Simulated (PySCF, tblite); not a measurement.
**CH₇B₂N₂ radical: geometry, infrared bands and EPR parameters**

What infrared bands and EPR parameters should CH₇B₂N₂ radical (`BNCB[NH]`) show?

Computed with tblite 0.8.0 and PySCF 2.14.0, with density-fitted response routines of our own, on a single molecule in the gas phase. Atoms count from 0, in the outputs and in this text.

## (1) The starting structure

12 atoms, charge 0, multiplicity 2; geometry from: force field or distance geometry start.

Bonds of the start (Å): B0–N1 1.52, N1–C2 1.43, C2–B3 1.60, B3–N4 1.54, B0–H5 1.18, B0–H6 1.21, N1–H7 1.06, C2–H8 1.12, C2–H9 1.11, B3–H10 1.17, N4–H11 1.04.

## (2) Relaxing the molecule with GFN2-xTB

The job: settings as JSON, then the geometry in Å.

```
{"job": {"kind": "relax", "xc": "GFN2-xTB", "basis": "xTB"}, "charge": 0, "multiplicity": 2}
B      1.717200     0.592800    -0.580600
N      1.068600    -0.729000    -0.198800
C     -0.227900    -0.606300     0.397500
B     -1.301000     0.093300    -0.566600
N     -2.751500     0.149000    -0.062200
H      2.790200     0.489300    -1.068300
H      1.640000     1.530300     0.174100
H      1.712800    -1.161800     0.524100
H     -0.217200    -0.023200     1.348700
H     -0.627500    -1.616700     0.635600
H     -0.988100     0.700900    -1.516500
H     -2.814300     0.580700     0.887000
```

Command:

```
$ OMP_NUM_THREADS=1 python probes_run.py task.json out
```

This one command runs all jobs of the session in turn.

The program printed:

```text
step      E/eV     max force
  0    -378.21735    4.539
  1    -378.92189    2.865
  2    -378.88016    9.949
  3    -379.32565    1.895
  4    -379.43871    1.045
  5    -379.71489    3.161
  6    -379.86538    2.856
  7    -380.15076    1.650
  8    -380.26005    1.517
  9    -380.38719    1.475
 10    -380.49391    1.121
 11    -380.52645    0.664
 12    -380.54838    0.399
 13    -380.58280    0.470
 14    -380.60367    0.526
 15    -380.63278    0.471
 16    -380.65266    0.469
 17    -380.66826    0.324
 18    -380.67642    0.244
 19    -380.68142    0.163
 20    -380.68524    0.220
 21    -380.68948    0.205
 22    -380.69297    0.174
 23    -380.69529    0.156
 24    -380.69704    0.138
 25    -380.69913    0.172
 26    -380.70185    0.148
 27    -380.70469    0.167
 28    -380.70732    0.171
 29    -380.71017    0.202
 30    -380.71384    0.235
 31    -380.71861    0.218
 32    -380.72282    0.176
 33    -380.72619    0.226
 34    -380.72949    0.196
 35    -380.73448    0.213
 36    -380.74050    0.185
 37    -380.74557    0.215
 38    -380.74927    0.206
 39    -380.75262    0.192
 40    -380.75619    0.186
 41    -380.76372    0.260
 42    -380.77098    0.298
 43    -380.77668    0.283
 44    -380.78105    0.198
 45    -380.78482    0.295
 46    -380.78874    0.280
 47    -380.79292    0.257
 48    -380.79647    0.141
 49    -380.79923    0.126
 50    -380.80135    0.098
 51    -380.80249    0.097
 52    -380.80314    0.061
 53    -380.80416    0.064
 54    -380.80470    0.068
 55    -380.80501    0.089
 56    -380.80528    0.055
 57    -380.80550    0.049
 58    -380.80564    0.028
 59    -380.80572    0.027
 60    -380.80584    0.024
 61    -380.80593    0.022
 62    -380.80601    0.023
 63    -380.80607    0.022
 64    -380.80611    0.022
 65    -380.80615    0.018
 66    -380.80619    0.020
 67    -380.80627    0.026
 68    -380.80636    0.025
 69    -380.80645    0.026
 70    -380.80653    0.027
 71    -380.80661    0.027
 72    -380.80674    0.034
 73    -380.80692    0.040
 74    -380.80710    0.036
 75    -380.80720    0.025
 76    -380.80726    0.022
 77    -380.80732    0.020
 78    -380.80741    0.027
 79    -380.80753    0.026
 80    -380.80762    0.026
 81    -380.80770    0.026
 82    -380.80778    0.025
 83    -380.80790    0.027
 84    -380.80809    0.045
 85    -380.80837    0.059
 86    -380.80871    0.060
 87    -380.80907    0.049
 88    -380.80941    0.045
 89    -380.80974    0.087
 90    -380.80992    0.118
 91    -380.81078    0.099
 92    -380.81207    0.072
 93    -380.81526    0.174
 94    -380.81636    0.142
 95    -380.81746    0.117
 96    -380.81784    0.287
 97    -380.81930    0.123
 98    -380.82008    0.067
 99    -380.82096    0.112
100    -380.82187    0.162
101    -380.82286    0.165
102    -380.82371    0.097
103    -380.82448    0.167
104    -380.82540    0.090
105    -380.82619    0.159
106    -380.82711    0.108
107    -380.82783    0.095
108    -380.82828    0.077
109    -380.82860    0.053
110    -380.82889    0.076
111    -380.82915    0.041
112    -380.82936    0.081
113    -380.82945    0.025
114    -380.82951    0.036
115    -380.82958    0.040
116    -380.82965    0.033
117    -380.82968    0.029
118    -380.82970    0.020
119    -380.82972    0.018
120    -380.82973    0.012
121    -380.82974    0.007
```

Relaxation path: (not every step is listed) (the energy doesn't fall at every step)

| step | energy from step 0 (eV) | largest force (eV/Å) |
| --- | --- | --- |
| 0 | 0.0000 | 4.5393 |
| 1 | -0.7045 | 2.8653 |
| 2 | -0.6628 | 9.9492 |
| 3 | -1.1083 | 1.8951 |
| 4 | -1.2214 | 1.0454 |
| 5 | -1.4975 | 3.1607 |
| 6 | -1.6480 | 2.8556 |
| 7 | -1.9334 | 1.6499 |
| 8 | -2.0427 | 1.5174 |
| 18 | -2.4591 | 0.2442 |
| 28 | -2.4900 | 0.1707 |
| 38 | -2.5319 | 0.2061 |
| 48 | -2.5791 | 0.1409 |
| 58 | -2.5883 | 0.0278 |
| 68 | -2.5890 | 0.0253 |
| 78 | -2.5901 | 0.0269 |
| 88 | -2.5921 | 0.0452 |
| 98 | -2.6027 | 0.0667 |
| 108 | -2.6109 | 0.0774 |
| 116 | -2.6123 | 0.0331 |
| 117 | -2.6123 | 0.0291 |
| 118 | -2.6123 | 0.0203 |
| 119 | -2.6124 | 0.0176 |
| 120 | -2.6124 | 0.0115 |
| 121 | -2.6124 | 0.0067 |

Distances of close pairs at the start and the end, largest changes first:

| bond | before (Å) | after (Å) | change (Å) |
| --- | --- | --- | --- |
| B3–N4 | 1.537 | 1.303 | -0.234 |
| B0–N1 | 1.521 | 1.387 | -0.134 |
| C2–B3 | 1.603 | 1.692 | +0.089 |
| N1–H7 | 1.061 | 1.011 | -0.049 |
| N4–H11 | 1.045 | 0.998 | -0.047 |
| B0–H6 | 1.206 | 1.170 | -0.036 |
| C2–H8 | 1.116 | 1.086 | -0.029 |
| C2–H9 | 1.112 | 1.092 | -0.021 |

The end geometry stands in the next job.

## (3) Infrared spectrum with GFN2-xTB

The job: settings as JSON, then the geometry in Å.

```
{"job": {"kind": "ir", "xc": "GFN2-xTB", "basis": "xTB"}, "charge": 0, "multiplicity": 2}
B      1.921089     0.698068    -0.058947
N      1.037532    -0.358953    -0.216203
C     -0.166056    -0.590366     0.492497
B     -1.498324    -0.262684    -0.498363
N     -2.409821     0.577872    -0.097268
H      2.857249     0.751641    -0.759480
H      1.726133     1.485459     0.784376
H      1.175841    -1.026721    -0.962967
H     -0.202082     0.035245     1.379810
H     -0.284887    -1.640925     0.764796
H     -1.497134    -0.856629    -1.506580
H     -2.658342     1.187307     0.652301
```

The program printed:

```text
mode    cm-1     km/mol
  1      45.9      1.04
  2     111.5      7.32
  3     258.4      7.58
  4     285.3      4.06
  5     385.3      1.37
  6     433.4      9.32
  7     513.9    113.22
  8     605.4    215.93
  9     690.8      8.34
 10     741.3     52.32
 11     760.3     48.91
 12     826.7     42.07
 13     849.5     90.83
 14     890.7     11.86
 15     943.4     27.09
 16    1036.8      9.14
 17    1148.9     61.07
 18    1175.2     20.86
 19    1190.0     17.40
 20    1301.6     42.30
 21    1430.8     95.51
 22    1457.4    148.33
 23    1635.5     41.40
 24    2591.0     80.52
 25    2624.3    163.07
 26    2658.3    167.96
 27    2944.5     40.58
 28    3031.7     26.03
 29    3414.8      1.69
 30    3592.8      0.10
```

The strongest bands and the atoms that carry them (share of the mass-weighted mode):

| cm⁻¹ | km/mol | atoms |
| --- | --- | --- |
| 514 | 113.2 | H11 48 %, B3 23 %, N4 16 % |
| 605 | 215.9 | H11 54 %, N4 21 %, C2 15 % |
| 850 | 90.8 | H6 40 %, H5 31 %, B0 24 % |
| 1431 | 95.5 | H9 37 %, H8 24 %, N1 17 %, B0 10 % |
| 1457 | 148.3 | N1 29 %, H8 24 %, H7 14 %, B0 12 % |
| 2591 | 80.5 | H10 91 % |
| 2624 | 163.1 | H5 53 %, H6 43 % |
| 2658 | 168.0 | H6 49 %, H5 39 %, B0 11 % |

## (4) g tensor and hyperfine couplings: B3LYP/pcH-1

Settings changed since step 3:

```diff
@@ -1,2 +1,2 @@
-{"job": {"kind": "ir", "xc": "GFN2-xTB", "basis": "xTB"}, "charge": 0, "multiplicity": 2}
+{"job": {"kind": "epr", "basis": "pcH-1"}, "charge": 0, "multiplicity": 2}
 B      1.921089     0.698068    -0.058947
```

Method: UKS B3LYP, pcH-1 on B C H N, non-relativistic, mean-field spin-orbit, GIAO.

The program printed:

```text
UKS, coarse grid
  cycle   1  E = -201.45748053  |g| = 3.67e-01
  cycle   2  E = -201.28962115  |g| = 6.89e-01
  cycle   3  E = -201.52482641  |g| = 1.36e-01
  cycle   4  E = -201.53381704  |g| = 6.55e-02
  cycle   5  E = -201.53578127  |g| = 2.79e-02
  cycle   6  E = -201.53616353  |g| = 1.13e-02
  cycle   7  E = -201.53624990  |g| = 4.64e-03
  cycle   8  E = -201.53626581  |g| = 1.57e-03
  cycle   9  E = -201.53626752  |g| = 3.48e-04
UKS, final grid
  cycle   1  E = -201.53619478  |g| = 3.22e-04
  cycle   2  E = -201.53619477  |g| = 4.35e-04
  cycle   3  E = -201.53619485  |g| = 6.26e-05
  cycle   4  E = -201.53619485  |g| = 4.63e-05
  cycle   5  E = -201.53619485  |g| = 2.09e-05
E = -201.53619485 Eh   <S^2> = 0.7569 (exact 0.7500)
g shifts (ppm)      1          2          3
  rmc          -208       -208       -208
  gc              3        -27         44
  oz_so          84       1581       2475
  total        -121       1346       2311
hyperfine (MHz)  atom isotope    a_iso     a_fc   dipolar eigenvalues
    0   11B       1.19       1.19     -2.50     -1.00      3.50
    1   14N      -0.18      -0.18     -2.52     -2.25      4.77
    2   13C     116.18     116.18    -21.57    -20.56     42.13
    3   11B     -53.90     -53.90    -13.43     -2.66     16.09
    4   14N      56.29      56.29    -34.28    -29.07     63.34
    5    1H      -0.91      -0.91     -1.75     -0.77      2.53
    6    1H      -1.19      -1.19     -1.70     -0.16      1.86
    7    1H      -2.94      -2.94     -3.76     -0.35      4.10
    8    1H     -13.93     -13.93    -10.16     -1.60     11.76
    9    1H      21.73      21.73     -8.87     -1.97     10.85
   10    1H     154.64     154.64     -5.45     -3.09      8.54
   11    1H       5.81       5.81    -39.27    -10.42     49.69
```

Run time: 25 s. Hardware: 1 thread of Intel Xeon Platinum 8488C, shared host; peak memory 0.68 GiB.

Principal g values 2.00220, 2.00367, 2.00463; g(iso) = 2.00350, against 2.00232 for a free electron.

Mean a(iso) over the nuclei that a row names, and the largest dipolar term of the row (other rows stand at the frozen geometry):

| nuclei | isotope | a(iso) (MHz) | a(iso) (G, at g = 2.0023) | largest dipolar term (MHz) |
| --- | --- | --- | --- | --- |
| H10 | 1H | 154.6 | 55.2 | 8.5 |
| C2 | 13C | 116.2 | 41.5 | 42.1 |
| N4 | 14N | 56.3 | 20.1 | 63.3 |
| B3 | 11B | -53.9 | -19.2 | 16.1 |
| H11 | 1H | 5.8 | 2.1 | 49.7 |
| H8, H9 | 1H | 3.9 | 1.4 | 11.8 |
| H7 | 1H | -2.9 | -1.0 | 4.1 |
| B0 | 11B | 1.2 | 0.4 | 3.5 |
| H5, H6 | 1H | -1.0 | -0.4 | 2.5 |
| N1 | 14N | -0.2 | -0.1 | 4.8 |

Mulliken spin populations:

| atom | value (e) |
| --- | --- |
| B0 | 0.04 |
| N1 | 0.03 |
| C2 | 0.20 |
| B3 | -0.10 |
| N4 | 0.74 |
| H5 | 0.00 |
| H6 | 0.00 |
| H7 | 0.00 |
| H8 | -0.01 |
| H9 | 0.01 |
| H10 | 0.09 |
| H11 | -0.01 |

In first order the couplings over 0.8 MHz of 1H, 14N, 11B give 3428 distinct lines over 161.0 G, if the averaged nuclei exchange fast; the same motion can average rows kept apart here too.

Orbitals, density, ELF and potential are computed afterwards from the orbital file.

ELF in a plane through or near 6 of the atoms.

Ten even steps from '0' (0.00) to '9' (1.00):
```
0000000000000000000000000000
0000000000000000000000000000
0000000012100000000000000000
0000000589961000000010000000
0000003999993000003687100000
0000003999993000016999500000
0000002899991000017999500000
0000123689950000026898400000
0001688525231012256677420000
0004999823685336558888630000
0004999835847558533887630000
0002797424626437420354310000
0000342003897102576421000000
0000000016998101699720000000
0000000017997000699830000000
0000000003883000477620000000
0000000000000000133100000000
0000000000000000000000000000
0000000000000000000000000000
0000000000000000000000000000
```
The map spans 11.1 Å across and 8.4 Å up, centred on the molecule. Atoms in the plane (x, y in Å): B0 (-2.0, 0.5), N1 (-1.0, -0.5), B3 (1.5, -0.4), H6 (-1.8, 1.6), H7 (-1.1, -1.4), H11 (2.6, 1.5).

On the surface of density 0.002 e/bohr³ the electrostatic potential runs from -0.82 V near N4 to 1.94 V near H11.

The spin density lies nearest to N4 56 %; C2 14 %; H10, H11 about 6 % each; B3 6 % (both signs).

## (5) Summary of results

| quantity | value |
| --- | --- |
| strongest single infrared mode (GFN2-xTB) | 605 cm⁻¹, 216 km/mol |
| zero-point energy (GFN2-xTB) | 56.6 kcal/mol |
| g(iso) (B3LYP) | 2.00350 |
| ⟨S²⟩ | 0.757 (exact 0.75) |
| largest a(iso) (averaged by class) | 1H on H10, 154.6 MHz |
| potential on the surface of density 0.002 e/bohr³, 1st and 99th percentile | -0.82 V and 1.94 V |

Over 121 steps the energy fell by 2.612 eV; of the close pairs, B3–N4 changed most, 1.537 to 1.303 Å. All 30 modes are real, so the xTB geometry is a minimum. The strongest single mode, at 605 cm⁻¹, moves mainly H11. Unscaled tight-binding wavenumbers are off by several per cent, some by more. Its intensities can rank the bands wrongly. Most of the unpaired spin sits on N4 (0.74 e). The isotropic g lies 1.2 ppt above the free-electron value. These values are for one conformer; the search (at its own cheap level) found 2 more, at 0.32, 1.65 kcal/mol, and measured spectra average over such forms.
